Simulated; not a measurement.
**BeS: properties of a relaxed candidate**

Program: an electronic-structure code. Level of theory: DFT PBE, scalar-relativistic, plane waves, PAW, unless a step names another level. These are calculated values, not measurements.

### Step 1. Starting point

The structure is hexagonal, space group P6_3mc (No. 186). Conventional cell: a = 3.439 Å, b = 3.439 Å, c = 5.668 Å, α = 90.00°, β = 90.00°, γ = 120.00°. Around Be (site symmetry 3m) lie 4 S at 2.11 to 2.12 Å. S (site symmetry 3m) is surrounded by 4 Be at 2.11 to 2.12 Å.

Structure file:

```
Be S
1.0
     3.43938    0.00000    0.00000
    -1.71969    2.97859    0.00000
     0.00000    0.00000    5.66767
Be S
2 2
Direct
  0.66667 0.33333 0.06291
  0.33333 0.66667 0.56291
  0.66667 0.33333 0.43709
  0.33333 0.66667 0.93709
```

It is the end of an earlier relaxation with the same method, from an invented guess; it needn't be the stable form of this composition. At a tolerance of 0.02 Å it has space group P6_3mc (No. 186); it has 14.52 Å³/atom, an uncorrected energy of -1.06 eV/atom over the elements and, on its mesh, gap 3.71 eV.

### Step 2. Seeking the band edges over the whole zone

input.yaml

```yaml
crystal:
  lattice:
    - [3.4393771735, 0.0, 0.0]
    - [-1.7196885867, 2.9785880054, 0.0]
    - [0.0, 0.0, 5.6676653689]
  atoms:
    - { symbol: Be, position: [0.6666666667, 0.3333333333, 0.062912578] }
    - { symbol: Be, position: [0.3333333333, 0.6666666667, 0.562912578] }
    - { symbol: S, position: [0.6666666667, 0.3333333333, 0.437087422] }
    - { symbol: S, position: [0.3333333333, 0.6666666667, 0.937087422] }
basis:
  ecutwfc: 420
kpoints:
  mp_grid: { grid: [12, 12, 4] }
  band_path: { path: [VBM, CBM], npoints: 2 }
hamiltonian:
  xc: pbe
scf:
  occupations: { method: gaussian, width: 0.02 }
output:
  forces: false
  stress: false
  eigenvalues: true
checkpoint:
  read: start.run
  write: ck
  compress: false
  write_wavefunctions: false
  write_every: 100000
```

Started as:

```
$ dft run input.yaml --threads 1 --pin off --max-ram 2048MiB --backend cpu --events-out ev --progress --plain --runs-dir out
```

**Question.** How long does this run take on 1 thread of Intel Xeon Platinum 8259CL at 2.50GHz (Skylake/Cascade Lake), shared host, and how much memory does it need?

About 7.5 s, with a peak of 0.38 GiB.
